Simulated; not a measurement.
# Ga31BiSb31: the cost of one run

Method: density functional theory, PAW datasets, plane waves.

## (1) The starting cell

63 atoms (31 Ga, 1 Bi, 31 Sb); a = 12.227 Å, b = 12.227 Å, c = 12.227 Å, α = 90.00°, β = 90.00°, γ = 90.00°. All atoms were shaken off their sites by about 0.02 Å along each axis; atoms next to an added one may be pushed further to make room. Defect site 1: (0.500, 0.500, 0.500). Defect site 2: (0.625, 0.625, 0.625). Starting moments add up to 1 μB.

Plan of the steps: (2) PBEsol relaxation at the single k point (¼, ¼, ¼), on 1 × NVIDIA H100 80GB HBM3 with 4 threads of AMD EPYC 7R13; (3) r²SCAN single point at the single k point (¼, ¼, ¼), on 1 × NVIDIA H100 80GB HBM3 with 4 threads of AMD EPYC 7R13.

## (2) Relaxation of the positions (PBEsol)

in.yaml reads:

```yaml
crystal:
  lattice:
    - [12.226787, 0.000000, 0.000000]
    - [0.000000, 12.226787, 0.000000]
    - [0.000000, 0.000000, 12.226787]
  atoms:
    - { symbol: Ga, position: [0.002397, 0.000613, 0.001870] }
    - { symbol: Ga, position: [0.000753, 0.001378, 0.498757] }
    - { symbol: Ga, position: [0.002178, 0.501497, 0.999786] }
    - { symbol: Ga, position: [0.999826, 0.499074, 0.495322] }
    - { symbol: Ga, position: [0.500216, 0.998041, 0.999799] }
    - { symbol: Ga, position: [0.500066, 0.000181, 0.499935] }
    - { symbol: Ga, position: [0.500047, 0.499643, 0.999242] }
    - { symbol: Ga, position: [0.251958, 0.253306, 0.998095] }
    - { symbol: Ga, position: [0.251937, 0.246378, 0.500926] }
    - { symbol: Ga, position: [0.250405, 0.750900, 0.000779] }
    - { symbol: Ga, position: [0.249884, 0.748623, 0.502004] }
    - { symbol: Ga, position: [0.749499, 0.250494, 0.998897] }
    - { symbol: Ga, position: [0.746519, 0.250067, 0.500292] }
    - { symbol: Ga, position: [0.748710, 0.748904, 0.998903] }
    - { symbol: Ga, position: [0.748089, 0.752214, 0.496951], spin: 0.143 }
    - { symbol: Ga, position: [0.248800, 0.000988, 0.248764] }
    - { symbol: Ga, position: [0.251159, 0.002651, 0.748604] }
    - { symbol: Ga, position: [0.246121, 0.499791, 0.249347] }
    - { symbol: Ga, position: [0.248396, 0.497301, 0.748380] }
    - { symbol: Ga, position: [0.752366, 0.998741, 0.251834] }
    - { symbol: Ga, position: [0.752668, 0.997986, 0.748150] }
    - { symbol: Ga, position: [0.753232, 0.498163, 0.247436] }
    - { symbol: Ga, position: [0.751495, 0.497369, 0.751298], spin: 0.143 }
    - { symbol: Ga, position: [0.999626, 0.248930, 0.251063] }
    - { symbol: Ga, position: [0.002494, 0.251780, 0.747859] }
    - { symbol: Ga, position: [0.997265, 0.749333, 0.253455] }
    - { symbol: Ga, position: [0.001236, 0.747020, 0.753801] }
    - { symbol: Ga, position: [0.497045, 0.249775, 0.252950] }
    - { symbol: Ga, position: [0.500680, 0.250671, 0.748768] }
    - { symbol: Ga, position: [0.497328, 0.748400, 0.249611] }
    - { symbol: Ga, position: [0.501613, 0.747552, 0.750730], spin: 0.143 }
    - { symbol: Bi, position: [0.498628, 0.499626, 0.497991], spin: 0.143 }
    - { symbol: Sb, position: [0.128702, 0.127359, 0.124942] }
    - { symbol: Sb, position: [0.126637, 0.123081, 0.622265] }
    - { symbol: Sb, position: [0.127615, 0.624331, 0.124942] }
    - { symbol: Sb, position: [0.126963, 0.623967, 0.627891] }
    - { symbol: Sb, position: [0.628117, 0.125241, 0.125721] }
    - { symbol: Sb, position: [0.621563, 0.126643, 0.622373] }
    - { symbol: Sb, position: [0.623595, 0.624238, 0.125422] }
    - { symbol: Sb, position: [0.373723, 0.376120, 0.124434] }
    - { symbol: Sb, position: [0.374536, 0.374486, 0.623458], spin: 0.143 }
    - { symbol: Sb, position: [0.375619, 0.873731, 0.124356] }
    - { symbol: Sb, position: [0.376126, 0.872620, 0.625862] }
    - { symbol: Sb, position: [0.872535, 0.375071, 0.124875] }
    - { symbol: Sb, position: [0.876645, 0.373925, 0.623182] }
    - { symbol: Sb, position: [0.874101, 0.877964, 0.125665] }
    - { symbol: Sb, position: [0.873569, 0.872991, 0.623408] }
    - { symbol: Sb, position: [0.375698, 0.125323, 0.374452] }
    - { symbol: Sb, position: [0.376161, 0.124406, 0.873786] }
    - { symbol: Sb, position: [0.373866, 0.625773, 0.375672], spin: 0.143 }
    - { symbol: Sb, position: [0.369477, 0.625754, 0.875498] }
    - { symbol: Sb, position: [0.874911, 0.123798, 0.373992] }
    - { symbol: Sb, position: [0.876365, 0.123305, 0.875284] }
    - { symbol: Sb, position: [0.874790, 0.622094, 0.375442] }
    - { symbol: Sb, position: [0.876277, 0.627543, 0.875710] }
    - { symbol: Sb, position: [0.124244, 0.377825, 0.374315] }
    - { symbol: Sb, position: [0.123265, 0.375093, 0.877087] }
    - { symbol: Sb, position: [0.124515, 0.872947, 0.378171] }
    - { symbol: Sb, position: [0.125405, 0.875431, 0.873898] }
    - { symbol: Sb, position: [0.626020, 0.374713, 0.373980], spin: 0.143 }
    - { symbol: Sb, position: [0.627134, 0.373820, 0.875716] }
    - { symbol: Sb, position: [0.624254, 0.877470, 0.375736] }
    - { symbol: Sb, position: [0.625641, 0.875727, 0.874626] }
  symmetry: { detect: false }
kpoints:
  mp_grid: { grid: [1, 1, 1], shift: [0.25, 0.25, 0.25] }
hamiltonian:
  xc: pbesol
magnetization:
  spin_polarized: true
scf:
  occupations: { method: fermi_dirac, width: 0.01 }
relax:
  f_tol: 0.03
  max_steps: 80
  escape_saddle: false
  adjacent_minimum: "off"
output:
  forces: true
  eigenvalues: true
  populations: true
```

Started as:

```bash
dft run in.yaml --threads 4 --pin off --max-ram 42750MiB --runs-dir r --events-out ev --progress --plain --backend cuda --devices 0, --max-vram 37GiB
```

Q: Estimate wall time and peak memory on 1 × NVIDIA H100 80GB HBM3 with 4 threads of AMD EPYC 7R13, shared host.

About 40 s, with a peak of 2 GiB on the host.
